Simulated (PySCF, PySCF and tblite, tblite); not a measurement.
# C₅H₄FNS: conformers and averaged spectra, part 2 of 2

PySCF and tblite. Atoms count from 0.

### 8 Shieldings, conformer 1: OLYP/pcSseg-1 in cyclohexane

Job settings and geometry (Å):

```
{"job": {"xc": "OLYP", "basis": "pcSseg-1", "solvent": "cyclohexane", "scf": {"level_shift": 0.2}, "kind": "nmr", "pop": false}, "charge": 0, "multiplicity": 1}
C     -2.023325     1.235119     0.192576
C     -1.387963     0.074776     0.082153
F     -2.103549    -1.074374     0.050112
C      0.034600    -0.142943    -0.013379
C      0.696459    -1.340116    -0.126993
N      2.038106    -1.253065    -0.198684
C      2.440825    -0.037598    -0.144959
S      1.185604     1.153878     0.002595
H     -3.094958     1.272047     0.256635
H     -1.478382     2.159463     0.220156
H      0.223338    -2.304461    -0.161037
H      3.470444     0.256588    -0.185200
```

Log:

```text
final grid: 111872 points
cycle   1  E = -745.4639794723  dE =  1.304e+00  |g| = 6.366e-01  |ddm| = 3.557e+00
cycle   2  E = -745.4213831605  dE =  4.260e-02  |g| = 8.619e-01  |ddm| = 1.386e+00
cycle   3  E = -745.5427526363  dE = -1.214e-01  |g| = 1.808e-01  |ddm| = 4.594e-01
cycle   4  E = -745.5500222200  dE = -7.270e-03  |g| = 5.505e-02  |ddm| = 1.805e-01
cycle   5  E = -745.5505924776  dE = -5.703e-04  |g| = 1.013e-02  |ddm| = 7.003e-02
cycle   6  E = -745.5506085213  dE = -1.604e-05  |g| = 7.910e-03  |ddm| = 1.648e-02
cycle   7  E = -745.5506205631  dE = -1.204e-05  |g| = 2.325e-03  |ddm| = 6.256e-03
cycle   8  E = -745.5506217149  dE = -1.152e-06  |g| = 6.976e-04  |ddm| = 2.317e-03
cycle   9  E = -745.5506218388  dE = -1.240e-07  |g| = 1.414e-04  |ddm| = 9.781e-04
cycle  10  E = -745.5506218450  dE = -6.153e-09  |g| = 8.813e-05  |ddm| = 2.459e-04
cycle  11  E = -745.5506218473  dE = -2.298e-09  |g| = 2.980e-05  |ddm| = 1.126e-04
cycle  12  E = -745.5506218476  dE = -3.142e-10  |g| = 7.899e-06  |ddm| = 5.150e-05
level shift removed, Fock matrix diagonalised once more
converged SCF energy = -745.5506218476

GIAO shielding tensors (ppm)
atom      isotropic    diamagn.    paramagn.     s11        s22        s33       span
  0 C       90.445     258.457    -168.012      8.594    110.357    152.384    143.790
  1 C       21.511     244.101    -222.590    -67.270     61.727     70.077    137.347
  2 F      264.273     476.151    -211.877    164.262    290.553    338.005    173.744
  3 C       47.430     266.982    -219.553     -8.241     44.282    106.248    114.490
  4 C       46.864     247.843    -200.979    -13.423     40.249    113.766    127.189
  5 N      -76.211     332.496    -408.706   -343.794    -98.381    213.544    557.339
  6 C       36.101     259.130    -223.028    -31.712     40.462     99.553    131.264
  7 S      226.619    1059.000    -832.381     13.679    309.797    356.382    342.704
  8 H       26.709      28.440      -1.731     24.629     24.694     30.806      6.177
  9 H       26.531      32.775      -6.245     23.186     25.178     31.228      8.041
 10 H       23.813      31.747      -7.934     20.133     23.240     28.067      7.933
 11 H       23.578      29.923      -6.345     20.266     22.642     27.826      7.560
```

Run time: 16 s. Hardware: 1 thread of Arm Neoverse V1, shared host.

This run: HOMO -5.71 eV, LUMO -2.28 eV; dipole 2.19 D.

### 9 Shieldings, conformer 2: OLYP/pcSseg-1 in cyclohexane

Job settings and geometry (Å):

```
{"job": {"xc": "OLYP", "basis": "pcSseg-1", "solvent": "cyclohexane", "scf": {"level_shift": 0.2}, "kind": "nmr", "pop": false}, "charge": 0, "multiplicity": 1}
C     -2.313280    -0.128302    -0.051287
C     -1.239271     0.396826    -0.630261
F     -1.407684     1.234208    -1.680540
C      0.141403     0.182673    -0.271144
C      0.662419    -0.598979     0.732292
N      2.003586    -0.600270     0.825247
C      2.543392     0.150176    -0.067312
S      1.439070     0.949397    -1.132261
H     -3.297257     0.108595    -0.411651
H     -2.224920    -0.795543     0.782790
H      0.092791    -1.189757     1.424885
H      3.600950     0.290290    -0.168758
```

Log:

```text
final grid: 111872 points
cycle   1  E = -745.4627794318  dE =  1.305e+00  |g| = 6.388e-01  |ddm| = 3.598e+00
cycle   2  E = -745.4214069020  dE =  4.137e-02  |g| = 8.565e-01  |ddm| = 1.333e+00
cycle   3  E = -745.5421780424  dE = -1.208e-01  |g| = 1.783e-01  |ddm| = 4.386e-01
cycle   4  E = -745.5492271597  dE = -7.049e-03  |g| = 5.352e-02  |ddm| = 1.723e-01
cycle   5  E = -745.5497640429  dE = -5.369e-04  |g| = 1.011e-02  |ddm| = 6.524e-02
cycle   6  E = -745.5497771391  dE = -1.310e-05  |g| = 8.266e-03  |ddm| = 1.619e-02
cycle   7  E = -745.5497904641  dE = -1.332e-05  |g| = 2.463e-03  |ddm| = 6.399e-03
cycle   8  E = -745.5497918149  dE = -1.351e-06  |g| = 6.450e-04  |ddm| = 2.451e-03
cycle   9  E = -745.5497919172  dE = -1.022e-07  |g| = 1.292e-04  |ddm| = 8.771e-04
cycle  10  E = -745.5497919219  dE = -4.683e-09  |g| = 7.431e-05  |ddm| = 1.957e-04
cycle  11  E = -745.5497919234  dE = -1.516e-09  |g| = 2.680e-05  |ddm| = 9.301e-05
cycle  12  E = -745.5497919236  dE = -2.156e-10  |g| = 9.271e-06  |ddm| = 4.234e-05
level shift removed, Fock matrix diagonalised once more
converged SCF energy = -745.5497919236

GIAO shielding tensors (ppm)
atom      isotropic    diamagn.    paramagn.     s11        s22        s33       span
  0 C       94.392     260.084    -165.692      8.325    113.719    161.132    152.807
  1 C       21.086     243.769    -222.683    -69.227     63.510     68.976    138.202
  2 F      247.165     474.813    -227.648    179.527    276.499    285.470    105.944
  3 C       47.053     267.039    -219.986     -5.266     42.885    103.541    108.807
  4 C       47.006     248.726    -201.720    -16.141     44.854    112.304    128.445
  5 N      -77.867     332.380    -410.247   -344.758   -101.416    212.573    557.331
  6 C       36.297     258.561    -222.264    -34.753     40.718    102.925    137.678
  7 S      222.215    1057.952    -835.738      8.985    290.364    367.295    358.309
  8 H       26.602      28.312      -1.710     24.350     24.706     30.751      6.401
  9 H       26.374      33.759      -7.385     23.779     25.225     30.118      6.339
 10 H       23.553      33.079      -9.526     19.909     23.406     27.343      7.433
 11 H       23.521      29.675      -6.154     20.200     22.627     27.736      7.536
```

Wall time 16 s (1 thread of Arm Neoverse V1, shared host).

In short: HOMO -5.61 eV, LUMO -2.25 eV; dipole 0.30 D.

### 10 The ensemble: properties at OLYP/pcSseg-1 in cyclohexane

Job settings and geometry (Å):

```
{"job": {"study": "conf", "smiles": "C=C(F)c1cncs1", "search": {"seed": 3702, "n_embed": 60, "ff_keep": 14, "window": 2.5, "nmax": 10, "temps": [298.15, 400, 450, 500, 800], "t_ref": 298.15, "order": 0.0005, "w0": 200.0}, "level": {"nmr": {"xc": "OLYP", "basis": "pcSseg-1", "solvent": "cyclohexane", "scf": {"level_shift": 0.2}}, "change": "OLYP/pcSseg-1; solvent cyclohexane; level_shift 0.2", "top": 4}, "kind": "conf"}, "charge": 0, "multiplicity": 1}
C     -2.023325     1.235119     0.192576
C     -1.387963     0.074776     0.082153
F     -2.103549    -1.074374     0.050112
C      0.034600    -0.142943    -0.013379
C      0.696459    -1.340116    -0.126993
N      2.038106    -1.253065    -0.198684
C      2.440825    -0.037598    -0.144959
S      1.185604     1.153878     0.002595
H     -3.094958     1.272047     0.256635
H     -1.478382     2.159463     0.220156
H      0.223338    -2.304461    -0.161037
H      3.470444     0.256588    -0.185200
```

Log:

```text
conformer  sym    E(xTB)   E(DFT)   G(298.15 K)  weight  dipole/D
    1     Cs      0.000    0.000    0.000   0.7673    2.195
    2     Cs      1.627    0.828    0.707   0.2327    0.302

mean shielding (ppm) by class
class atoms        298.15 K      400 K      450 K      500 K      800 K
  0 C  0             91.364     91.626      91.72     91.798     92.078
  1 C  1             21.412     21.384     21.374     21.366     21.335
  2 F  2            260.292    259.155    258.747    258.408    257.197
  3 C  3             47.342     47.317     47.308     47.301     47.274
  4 C  4             46.897     46.907      46.91     46.913     46.923
  5 N  5            -76.596    -76.706    -76.746    -76.778    -76.896
  6 C  6             36.147      36.16     36.164     36.168     36.182
  7 S  7            225.594    225.302    225.196    225.109    224.797
  8 H  8             26.685     26.677     26.675     26.673     26.665
  9 H  9             26.494     26.484      26.48     26.477     26.466
 10 H  10            23.753     23.735     23.729     23.724     23.706
 11 H  11            23.565     23.561      23.56     23.558     23.554
```

Wall time 31 s (1 thread of Arm Neoverse V1, shared host). This counts the runs that the step sums up.

Against the first level, at 298 K (shieldings, ppm; largest changes first):

| atoms | mPW1PW91/pcSseg-1 in water | OLYP/pcSseg-1 in cyclohexane | change |
| --- | --- | --- | --- |
| F2 | 286.4 | 260.3 | -26.1 |
| C6 | 24.1 | 36.1 | +12.0 |
| C0 | 85.3 | 91.4 | +6.0 |
| C4 | 41.8 | 46.9 | +5.1 |
| N5 | -80.4 | -76.6 | +3.8 |
| S7 | 222 | 226 | +3 |
| C3 | 44.4 | 47.3 | +2.9 |
| C1 | 18.8 | 21.4 | +2.6 |
| H9 | 26.06 | 26.49 | +0.44 |
| H11 | 23.13 | 23.57 | +0.44 |

Weights: from PBE0/def2-SVP in water energies 1: 79 %, 2: 21 %; from OLYP/pcSseg-1 in cyclohexane energies 1: 77 %, 2: 23 % (with a dispersion term where the level has one and the same thermal terms, so they don't follow from the SCF energies alone). Times: 56 s and 31 s.

### 11 Outcome

What follows sums up all 2 parts.

| quantity | value |
| --- | --- |
| conformers | 2; the first in weight is no. 1 (Cs), 79 % at 298 K |
| root-mean-square dipole | 2.47 D |
| averaged $^{13}$C shifts (mPW1PW91/pcSseg-1 in water) | 168.3, 162.9, 145.2, 142.6, 101.7 ppm |
| averaged $^{1}$H shifts (mPW1PW91/pcSseg-1 in water) | 8.61, 8.15, 5.68, 5.46 ppm |

What this shows: Conformer 1 leads with 79 % at 298 K, and its share goes from 79 % at 298 K to 60 % at 800 K. Among conformers over 5 %, H10 differs by 0.41 ppm, while the average moves by 0.08 ppm from 298 to 800 K. Between mPW1PW91/pcSseg-1 in water and OLYP/pcSseg-1 in cyclohexane, F2 changes most, by 26.1 ppm of raw shielding; the energies behind both averages, dispersion terms included where typed, rank the same conformer first.
